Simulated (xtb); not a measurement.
# CH5ClO2Si (SMILES OC[SiH](O)Cl) at GFN2-xTB

What is the vertical ionisation energy of CH5ClO2Si at GFN2-xTB? 

The calculation is run with xtb 6.7.1.

4 further runs of the same task are left out: 4 set aside as unsound or not needed.

## (1) The system as given

CH5ClO2Si has 10 atoms, charge 0, and is taken as a singlet. SMILES: `OC[SiH](O)Cl`. Geometry: optimised at GFN2-xTB. This is one conformer, not always the lowest.

Bond lengths: O1–C2 1.427 Å, C2–Si3 1.916 Å, Si3–O4 1.616 Å, Si3–Cl5 2.027 Å, O1–H6 0.964 Å, C2–H7 1.090 Å, C2–H8 1.094 Å, Si3–H9 1.449 Å, O4–H10 0.956 Å. Some angles: O1–C2–Si3 109.1°, C2–Si3–O4 110.1°, C2–Si3–Cl5 106.0°, O4–Si3–Cl5 109.7°, O1–C2–H7 105.2°, O1–C2–H8 110.3°, Si3–C2–H7 111.0°, Si3–C2–H8 113.8°, C2–O1–H6 108.2°, C2–Si3–H9 115.3°.

## (2) Energy and gradient at GFN2-xTB

File geom.xyz:

```xyz
10

O      0.599450     0.710240    -1.454840
C      0.708670     0.804530    -0.035470
Si    -0.482860    -0.461650     0.769230
O     -0.174500    -1.946530     0.209780
Cl    -2.350690     0.100910     0.218860
H     -0.271010     1.034350    -1.711160
H      1.747650     0.561200     0.188170
H      0.542910     1.835990     0.290020
H     -0.375120    -0.586710     2.208360
H      0.138600    -2.103620    -0.680040
```

Command:

```bash
$ xtb --chrg 0 --json --grad -- geom.xyz | tee xtb.out
```

Log:

```text
* xtb version 6.7.1
[...]
          :  # basis functions                  37          :
[...]
          :  # electrons                        32          :
[...]
          :  Hamiltonian                  GFN2-xTB          :
[...]
          :  net charge                          0          :
          :  unpaired electrons                  0          :
[...]
   *** convergence criteria satisfied after 15 iterations ***
[...]
         ::                     SUMMARY                     ::
         :::::::::::::::::::::::::::::::::::::::::::::::::::::
         :: total energy             -19.177951698836 Eh    ::
         :: gradient norm              0.000557142403 Eh/a0 ::
         :: HOMO-LUMO gap              5.904451329549 eV    ::
         ::.................................................::
         :: SCC energy               -19.292811197488 Eh    ::
         :: -> isotropic ES            0.066006145886 Eh    ::
         :: -> anisotropic ES          0.000253932464 Eh    ::
         :: -> anisotropic XC         -0.001019204546 Eh    ::
         :: -> dispersion             -0.006251979643 Eh    ::
         :: repulsion energy           0.114859498651 Eh    ::
         :: add. restraining           0.000000000000 Eh    ::
         :: total charge               0.000000000000 e     ::
         :::::::::::::::::::::::::::::::::::::::::::::::::::::
[...]
        16        2.0000           -0.3941546             -10.7255 (HOMO)
        17                         -0.1771700              -4.8210 (LUMO)
[...]
     #   Z          covCN         q      C6AA      α(0)
     1   8 O        1.659    -0.453    21.903     6.318
     2   6 C        3.569    -0.027    21.891     6.809
     3  14 Si       3.377     0.551   107.792    20.562
     4   8 O        1.576    -0.448    21.847     6.307
     5  17 Cl       0.804    -0.252   107.029    15.826
     6   1 H        0.805     0.289     0.755     1.364
     7   1 H        0.925     0.037     2.488     2.467
     8   1 H        0.924     0.014     2.821     2.626
     9   1 H        0.922    -0.044     3.946     3.107
    10   1 H        0.809     0.332     0.632     1.248
[...]
molecular dipole:
                 x           y           z       tot (Debye)
 q only:        0.322      -0.147       0.242
   full:        0.307       0.003       0.126       0.843
molecular quadrupole (traceless):
[...]
          | TOTAL ENERGY              -19.177951698836 Eh   |
          | GRADIENT NORM               0.000557142403 Eh/α |
          | HOMO-LUMO GAP               5.904451329549 eV   |
           -------------------------------------------------
[...]
```

Standard error:

```text
normal termination of xtb
```

It took 0.068 s on 1 thread of Intel Xeon Platinum 8375C at 2.90GHz (Ice Lake), shared host.

## (3) The doublet cation at the same level

File xcontrol:

```
$chrg 1
$spin 1
$end
```

File start.xyz:

```xyz
10

O      0.599450     0.710240    -1.454840
C      0.708670     0.804530    -0.035470
Si    -0.482860    -0.461650     0.769230
O     -0.174500    -1.946530     0.209780
Cl    -2.350690     0.100910     0.218860
H     -0.271010     1.034350    -1.711160
H      1.747650     0.561200     0.188170
H      0.542910     1.835990     0.290020
H     -0.375120    -0.586710     2.208360
H      0.138600    -2.103620    -0.680040
```

Command:

```bash
$ xtb start.xyz --input xcontrol --gfn 2 --norestart --wbo --grad > run.log 2> xtb.err
```

Log:

```text
* xtb version 6.7.1
[...]
          :  # basis functions                  37          :
[...]
          :  # electrons                        31          :
[...]
          :  Hamiltonian                  GFN2-xTB          :
[...]
          :  net charge                          1          :
          :  unpaired electrons                  1          :
[...]
   *** convergence criteria satisfied after 18 iterations ***
[...]
         ::                     SUMMARY                     ::
         :::::::::::::::::::::::::::::::::::::::::::::::::::::
         :: total energy             -18.672234303401 Eh    ::
         :: gradient norm              0.100278839057 Eh/a0 ::
         :: HOMO-LUMO gap              6.226847369170 eV    ::
         ::.................................................::
         :: SCC energy               -18.787093802052 Eh    ::
         :: -> isotropic ES            0.141295731636 Eh    ::
         :: -> anisotropic ES         -0.006972123475 Eh    ::
         :: -> anisotropic XC         -0.003458055635 Eh    ::
         :: -> dispersion             -0.005324018909 Eh    ::
         :: repulsion energy           0.114859498651 Eh    ::
         :: add. restraining           0.000000000000 Eh    ::
         :: total charge               1.000000000003 e     ::
         :::::::::::::::::::::::::::::::::::::::::::::::::::::
[...]
        16        1.0001           -0.6150352             -16.7360 (HOMO)
        17                         -0.3862027             -10.5091 (LUMO)
[...]
     #   Z          covCN         q      C6AA      α(0)
     1   8 O        1.659    -0.298    18.965     5.879
     2   6 C        3.569     0.003    21.346     6.724
     3  14 Si       3.377     0.582   106.959    20.483
     4   8 O        1.576    -0.372    20.364     6.089
     5  17 Cl       0.804    -0.014    99.508    15.260
     6   1 H        0.805     0.353     0.580     1.196
     7   1 H        0.925     0.142     1.448     1.882
     8   1 H        0.924     0.128     1.550     1.947
     9   1 H        0.922     0.095     1.832     2.117
    10   1 H        0.809     0.380     0.521     1.134
[...]
molecular dipole:
                 x           y           z       tot (Debye)
 q only:       -0.229       0.132       0.395
   full:       -0.625       0.439       0.297       2.083
molecular quadrupole (traceless):
[...]
          | TOTAL ENERGY              -18.672234303401 Eh   |
          | GRADIENT NORM               0.100278839057 Eh/α |
          | HOMO-LUMO GAP               6.226847369170 eV   |
           -------------------------------------------------
[...]
```

Standard error:

```text
normal termination of xtb
```

Run time: 0.083 s. Hardware: 1 thread of Intel Xeon Platinum 8375C at 2.90GHz (Ice Lake), shared host.

## (4) Results

Level: GFN2-xTB.

| quantity | value |
| --- | --- |
| singlet CH5ClO2Si: total energy | -19.17795 Eh |
| singlet CH5ClO2Si: dipole moment | 0.84 D |
| singlet CH5ClO2Si: HOMO energy | -10.73 eV |
| singlet CH5ClO2Si: LUMO energy | -4.82 eV |
| singlet CH5ClO2Si: HOMO–LUMO gap | 5.90 eV |
| singlet CH5ClO2Si: dispersion energy | -16.41 kJ/mol |
| singlet CH5ClO2Si: largest force on an atom | 0.021 eV/Å |
| singlet CH5ClO2Si: mean polarisability (D4 model) | 66.6 bohr³ |
| doublet cation: total energy | -18.67223 Eh |
| doublet cation: HOMO energy (partly filled) | -16.74 eV |
| doublet cation: LUMO energy | -10.51 eV |
| doublet cation: dispersion energy | -13.98 kJ/mol |
| doublet cation: largest force on an atom | 3.372 eV/Å |
| doublet cation: mean polarisability (D4 model) | 62.7 bohr³ |
| vertical ionisation energy (to the doublet cation) | 13.761 eV |

**Reading.** Removing an electron at fixed nuclei costs 13.76 eV (1328 kJ/mol). xTB total energies overstate such differences by several eV unless an empirical shift is taken off; none is applied here. Mulliken charges (singlet CH5ClO2Si) run from -0.45 on O1 to +0.55 on Si3.
